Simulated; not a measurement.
**RbAuBr3: a short molecular-dynamics run**

Aim: set RbAuBr3 (a slab, 10 atoms, not relaxed) in motion for 20 steps of 1 fs under a Langevin thermostat at 1200 K, and see how temperature, energy and positions respond.

All numbers below are computed with an electronic-structure code (DFT PBE, plane waves, PAW, scalar-relativistic, no spin polarisation).

**1. The starting structure**

The cell holds 10 atoms (Au2Br6Rb2): a = 4.958 Å, b = 5.063 Å, c = 19.441 Å, α = 90.00°, β = 90.00°, γ = 89.78°.

As a file:

```
Rb Br Au
1.0
     4.95793    0.00000    0.00000
     0.01932   -5.06316    0.00000
     0.00000    0.00000   19.44083
Rb Br Au
2 6 2
Direct
  0.48277 0.52743 0.06752
  0.52312 0.50783 0.30877
  0.99722 0.94037 0.07199
  0.01428 0.00784 0.32126
  0.03243 0.50820 0.19189
  0.98671 0.53929 0.44187
  0.49357 0.00917 0.19251
  0.53247 0.97937 0.45170
  0.00777 0.01013 0.19267
  0.01112 0.02935 0.44177
```

**2. Dynamics**

input.yaml

```yaml
crystal:
  lattice:
    - [4.95793, 0.0, 0.0]
    - [0.019317, -5.063165, 0.0]
    - [0.0, 0.0, 19.440825]
  atoms:
    - { symbol: Rb, position: [0.482774, 0.527425, 0.067522] }
    - { symbol: Rb, position: [0.523123, 0.507831, 0.308769] }
    - { symbol: Br, position: [0.997224, 0.940367, 0.071989] }
    - { symbol: Br, position: [0.014282, 0.007839, 0.321258] }
    - { symbol: Br, position: [0.032429, 0.508199, 0.191894] }
    - { symbol: Br, position: [0.98671, 0.539291, 0.441874] }
    - { symbol: Br, position: [0.493568, 0.00917, 0.192508] }
    - { symbol: Br, position: [0.532466, 0.979371, 0.4517] }
    - { symbol: Au, position: [0.00777, 0.010132, 0.192672] }
    - { symbol: Au, position: [0.011117, 0.029347, 0.441768] }
kpoints:
  mp_grid: { grid: [3, 3, 1] }
magnetization:
  spin_polarized: false
scf:
  occupations: { method: gaussian, width: 0.1 }
hamiltonian:
  pseudopotentials: { kind: paw }
  xc: pbe
basis:
  ecutwfc: 420
md:
  timestep: 1.0
  n_steps: 20
  ensemble: nvt_langevin
  temperature: 1200.0
  initial_velocities: maxwell_boltzmann
  seed: 288084
```

Command:

```console
dft run input.yaml --threads 2 --pin off --max-ram 2560MiB --backend cpu --events-out ev --progress --plain --runs-dir out
```

The program printed, cut to the lines that bear on the results:

```text
Warning: md: disabling space-group detection — thermal motion breaks the input geometry's symmetry, so no spatial operation reduces the k-mesh or symmetrises the density; time reversal is kept, so that k and −k are solved as one point where they differ and the mesh holds both, and exact [...]
Warning: RAYON_NUM_THREADS=2 ignored (pool sized by the plan → 2); use --threads N
[...]
Pseudopotentials: kind: paw
Pseudopotential: Rb, paw, valence charge 9, recommended cutoff 420 eV (normal), Rb.paw
Pseudopotential: Br, paw, valence charge 7, recommended cutoff 420 eV (normal), Br.paw
Pseudopotential: Au, paw, valence charge 19, recommended cutoff 420 eV (normal), Au.paw
Functional definition: PBE
[...]
Crystal: 10 atoms, lattice volume = 488.019 Å³
Basis set: ecut = 420 eV, 9573 PW (Γ), exchange–correlation on 72×72×270 points (8 copies of the dense FFT grid, shifted against one another)
Bands: 59, of which v1, the nominal top of the filled ones, is band 49 counted from 1 (48 counted from 0)
Symmetry: 1 space group operations
k-points: 5 of 9 (time reversal used)
[...]
SCF iter   1: F=—  HF=-49536.620592 eV  |F-HF|=—  |Δ(HF+E_count)|=         —  Δρ=5.71e-3  dr2=8.47e-1  ethr=1.77e-3  ⟨swp⟩=8.8  Hψ=1461  notcnv=0  defer=14
[...]
md step     0: t =     0.00 fs  T =  1080.0 K  F+E_penalty+E_count = -49536.56281815 eV  E_kin = 1.396008 eV  (17 SCF iters)
[...]
md step     5: t =     5.00 fs  T =  1238.1 K  F+E_penalty+E_count = -49536.57023005 eV  E_kin = 1.600342 eV  (8 SCF iters)
[...]
md step    10: t =    10.00 fs  T =  1435.8 K  F+E_penalty+E_count = -49536.68284126 eV  E_kin = 1.855959 eV  (12 SCF iters)
[...]
md step    15: t =    15.00 fs  T =  1717.1 K  F+E_penalty+E_count = -49536.90754657 eV  E_kin = 2.219494 eV  (6 SCF iters)
[...]
md step    19: t =    19.00 fs  T =  1905.1 K  F+E_penalty+E_count = -49537.10104057 eV  E_kin = 2.462562 eV  (7 SCF iters)
[...]
md step    20: t =    20.00 fs  T =  1929.6 K  F+E_penalty+E_count = -49537.14637472 eV  E_kin = 2.494254 eV  (12 SCF iters)
SCF converged after 12 iterations
Free energy (F): -49537.146375 eV
[...]
E sigma→0 (E₀):  -49537.119582 eV
Entropy (-TS):   -0.053585 eV (-5.358 meV/atom)
Fermi energy:    2.434469 eV
[...]
--- Forces (eV/Å), atoms counted from 1 ---
  atom   1  Rb     0.31903149     0.29740484    -0.12999411
  atom   2  Rb    -0.00047254    -0.08477839     0.34075446
  atom   3  Br    -0.30851122    -0.30090028    -3.10167054
  atom   4  Br    -0.00606445     0.09680939    -0.77725654
  atom   5  Br    -0.28011644    -0.38863998     0.08223716
  atom   6  Br     0.14020026    -0.92009065     0.35977913
  atom   7  Br     1.91224478    -0.01691155    -0.04218379
  atom   8  Br    -0.84969697    -0.08458381     0.56155143
[...]
--- MD trajectory: 20 steps, t = 0.0 → 20.0 fs ---
  final state: T = 1929.6 K   F+E_penalty+E_count = -49537.14637472 eV   E_kin = 2.494254 eV
```

Run time: 3.8 min. Hardware: 2 threads of Arm Neoverse N1, shared host; peak memory 0.78 GiB.

**3. What the atoms did**

The trajectory, step by step (energies from step 0); msd is the mean square displacement from the start, the centre of mass held:

| time (fs) | T (K) | potential energy change (meV/atom) | msd Br (Å²) | msd Rb (Å²) | msd Au (Å²) |
| --- | --- | --- | --- | --- | --- |
| 0.0 | 1080 | 0.0 | 0.000 | 0.000 | 0.000 |
| 1.0 | 1073 | 0.5 | 0.000 | 0.000 | 0.000 |
| 2.0 | 1124 | 0.6 | 0.000 | 0.000 | 0.000 |
| 3.0 | 1136 | 0.4 | 0.000 | 0.000 | 0.000 |
| 4.0 | 1199 | 0.0 | 0.000 | 0.000 | 0.000 |
| 5.0 | 1238 | -0.7 | 0.001 | 0.001 | 0.001 |
| 6.0 | 1286 | -2.1 | 0.001 | 0.001 | 0.001 |
| 7.0 | 1330 | -4.1 | 0.001 | 0.001 | 0.001 |
| 8.0 | 1343 | -6.2 | 0.002 | 0.002 | 0.001 |
| 9.0 | 1464 | -8.7 | 0.003 | 0.002 | 0.002 |
| 10.0 | 1436 | -12.0 | 0.003 | 0.003 | 0.002 |
| 11.0 | 1474 | -15.9 | 0.004 | 0.003 | 0.003 |
| 12.0 | 1441 | -20.1 | 0.005 | 0.004 | 0.003 |
| 13.0 | 1594 | -24.6 | 0.006 | 0.004 | 0.004 |
| 14.0 | 1687 | -29.5 | 0.007 | 0.005 | 0.005 |
| 15.0 | 1717 | -34.5 | 0.008 | 0.006 | 0.005 |
| 16.0 | 1873 | -39.4 | 0.009 | 0.007 | 0.006 |
| 17.0 | 1887 | -44.4 | 0.011 | 0.008 | 0.007 |
| 18.0 | 2003 | -49.2 | 0.012 | 0.010 | 0.008 |
| 19.0 | 1905 | -53.8 | 0.014 | 0.011 | 0.008 |
| 20.0 | 1930 | -58.4 | 0.015 | 0.012 | 0.009 |

time (fs), T (K) and a bar:
```
      0.0       1080 
      1.0       1073 
      2.0       1124 ##
      3.0       1136 ##
      4.0       1199 ####
      5.0       1238 #####
      6.0       1286 #######
      7.0       1330 ########
      8.0       1343 #########
      9.0       1464 #############
     10.0       1436 ############
     11.0       1474 #############
     12.0       1441 ############
     13.0       1594 #################
     14.0       1687 ####################
     15.0       1717 #####################
     16.0       1873 ##########################
     17.0       1887 ##########################
     18.0       2003 ##############################
     19.0       1905 ###########################
     20.0       1930 ############################
```

**4. Frames from the trajectory**

Extended XYZ, with forces in eV/Å:

```xyz
10
Lattice="4.958 0.000 0.000 0.019 -5.063 0.000 0.000 0.000 19.441" Properties=species:S:1:pos:R:3:forces:R:3 pbc="T T T" time_fs=2.0 T=1124 dE=0.0056
Rb    2.400   -2.660    1.318    0.261    0.426   -0.086
Rb    2.602   -2.565    6.010   -0.046    0.004    0.440
Br    4.964   -4.763    1.401   -0.287   -0.376   -3.968
Br    0.084   -0.038    6.246    0.078    0.035   -2.549
Br    0.159   -2.571    3.729   -0.223    0.370    0.201
Br    4.905   -2.726    8.580    0.241    0.941    0.483
Br    2.440   -0.047    3.744    1.838   -0.163   -0.009
Br    2.655   -4.959    8.789   -1.852   -0.140    0.642
Au    0.044   -0.048    3.743   -1.520   -0.278    1.413
Au    0.054   -0.161    8.587    1.510   -0.821    3.433
10
Lattice="4.958 0.000 0.000 0.019 -5.063 0.000 0.000 0.000 19.441" Properties=species:S:1:pos:R:3:forces:R:3 pbc="T T T" time_fs=5.0 T=1238 dE=-0.0074
Rb    2.394   -2.646    1.324    0.269    0.404   -0.087
Rb    2.597   -2.554    6.020   -0.043   -0.007    0.419
Br    4.970   -4.768    1.401   -0.307   -0.350   -4.024
Br    0.106   -0.030    6.247    0.079    0.065   -2.514
Br    0.137   -2.566    3.725   -0.256    0.333    0.209
Br    4.910   -2.719    8.564    0.228    0.623    0.471
Br    2.428   -0.046    3.745    2.168   -0.153   -0.001
Br    2.649   -4.957    8.800   -1.702   -0.126    0.641
Au    0.049   -0.044    3.740   -1.788   -0.247    1.503
Au    0.054   -0.179    8.588    1.352   -0.543    3.383
10
Lattice="4.958 0.000 0.000 0.019 -5.063 0.000 0.000 0.000 19.441" Properties=species:S:1:pos:R:3:forces:R:3 pbc="T T T" time_fs=8.0 T=1343 dE=-0.0620
Rb    2.388   -2.632    1.331    0.276    0.382   -0.091
Rb    2.591   -2.544    6.029   -0.037   -0.015    0.401
Br    4.977   -4.774    1.396   -0.316   -0.330   -3.996
Br    0.131   -0.019    6.243    0.076    0.083   -2.330
Br    0.113   -2.560    3.722   -0.279    0.266    0.206
Br    4.913   -2.714    8.550    0.220    0.340    0.458
Br    2.420   -0.045    3.745    2.356   -0.138    0.001
Br    2.647   -4.954    8.815   -1.601   -0.122    0.635
Au    0.051   -0.040    3.737   -1.932   -0.182    1.495
Au    0.055   -0.198    8.593    1.237   -0.283    3.222
10
Lattice="4.958 0.000 0.000 0.019 -5.063 0.000 0.000 0.000 19.441" Properties=species:S:1:pos:R:3:forces:R:3 pbc="T T T" time_fs=10.0 T=1436 dE=-0.1200
Rb    2.382   -2.624    1.335    0.283    0.368   -0.093
Rb    2.588   -2.536    6.035   -0.034   -0.022    0.390
Br    4.982   -4.779    1.391   -0.320   -0.319   -3.944
Br    0.148   -0.013    6.238    0.069    0.089   -2.129
Br    0.096   -2.553    3.720   -0.288    0.175    0.195
Br    4.915   -2.710    8.539    0.215    0.142    0.445
Br    2.418   -0.045    3.746    2.392   -0.123   -0.003
Br    2.644   -4.951    8.825   -1.516   -0.120    0.627
Au    0.051   -0.037    3.736   -1.950   -0.100    1.446
Au    0.056   -0.211    8.597    1.150   -0.092    3.066
10
Lattice="4.958 0.000 0.000 0.019 -5.063 0.000 0.000 0.000 19.441" Properties=species:S:1:pos:R:3:forces:R:3 pbc="T T T" time_fs=12.0 T=1441 dE=-0.2012
Rb    2.375   -2.614    1.342    0.290    0.355   -0.099
Rb    2.584   -2.528    6.041   -0.032   -0.032    0.379
Br    4.988   -4.783    1.383   -0.319   -0.311   -3.845
Br    0.164   -0.008    6.230    0.057    0.090   -1.868
Br    0.078   -2.546    3.721   -0.293    0.090    0.179
Br    4.916   -2.706    8.529    0.207   -0.060    0.431
Br    2.418   -0.045    3.744    2.364   -0.107   -0.008
Br    2.640   -4.950    8.834   -1.413   -0.115    0.614
Au    0.050   -0.034    3.734   -1.916   -0.019    1.343
Au    0.057   -0.223    8.604    1.054    0.108    2.874
10
Lattice="4.958 0.000 0.000 0.019 -5.063 0.000 0.000 0.000 19.441" Properties=species:S:1:pos:R:3:forces:R:3 pbc="T T T" time_fs=15.0 T=1717 dE=-0.3447
Rb    2.363   -2.598    1.351    0.299    0.331   -0.111
Rb    2.577   -2.516    6.049   -0.022   -0.051    0.367
Br    4.995   -4.788    1.367   -0.313   -0.299   -3.620
Br    0.189   -0.006    6.220    0.037    0.091   -1.474
Br    0.051   -2.533    3.724   -0.291   -0.094    0.147
Br    4.922   -2.700    8.514    0.188   -0.359    0.407
Br    2.424   -0.047    3.740    2.215   -0.074   -0.018
Br    2.632   -4.951    8.848   -1.233   -0.104    0.595
Au    0.050   -0.029    3.733   -1.774    0.149    1.112
Au    0.057   -0.239    8.615    0.894    0.409    2.596
10
Lattice="4.958 0.000 0.000 0.019 -5.063 0.000 0.000 0.000 19.441" Properties=species:S:1:pos:R:3:forces:R:3 pbc="T T T" time_fs=18.0 T=2003 dE=-0.4917
Rb    2.349   -2.580    1.358    0.312    0.308   -0.123
Rb    2.570   -2.503    6.060   -0.011   -0.071    0.352
Br    5.006   -4.791    1.346   -0.311   -0.299   -3.310
Br    0.212   -0.004    6.207    0.011    0.093   -1.036
Br    0.024   -2.521    3.728   -0.288   -0.270    0.108
Br    4.932   -2.692    8.497    0.163   -0.698    0.378
Br    2.431   -0.049    3.735    2.064   -0.040   -0.033
Br    2.620   -4.954    8.863   -1.028   -0.091    0.575
Au    0.052   -0.025    3.734   -1.635    0.318    0.767
Au    0.056   -0.257    8.629    0.724    0.749    2.323
10
Lattice="4.958 0.000 0.000 0.019 -5.063 0.000 0.000 0.000 19.441" Properties=species:S:1:pos:R:3:forces:R:3 pbc="T T T" time_fs=20.0 T=1930 dE=-0.5836
Rb    2.340   -2.571    1.361    0.319    0.297   -0.130
Rb    2.564   -2.494    6.068    0.000   -0.085    0.341
Br    5.011   -4.792    1.330   -0.309   -0.301   -3.102
Br    0.225   -0.002    6.200   -0.006    0.097   -0.777
Br    0.006   -2.513    3.731   -0.280   -0.389    0.082
Br    4.941   -2.687    8.486    0.140   -0.920    0.360
Br    2.439   -0.051    3.732    1.912   -0.017   -0.042
Br    2.610   -4.956    8.875   -0.850   -0.085    0.562
Au    0.054   -0.022    3.734   -1.503    0.429    0.535
Au    0.055   -0.268    8.637    0.576    0.973    2.172
```

**5. Results**

| quantity | value |
| --- | --- |
| length | 20 steps of 1 fs |
| temperature, first and last step | 1080 and 1930 K |
| temperature, second half | mean 1722 K, from 1436 to 2003 K |
| potential energy, second half | -35 meV/atom from the start |
| mean square displacement, second half | Br 0.009, Rb 0.007, Au 0.005 Å² |

Against a set 1200 K the second half averages 1722 K, going from 1436 to 1930 K over that half; the potential energy of that half lies 35 meV/atom under the start, and the run is not yet in equilibrium. No atom gets farther than 0.17 Å from its start, with the drift of the whole removed, against a mean nearest distance of 2.4 Å. 20 fs on 10 atoms is far too short and small for converged averages.
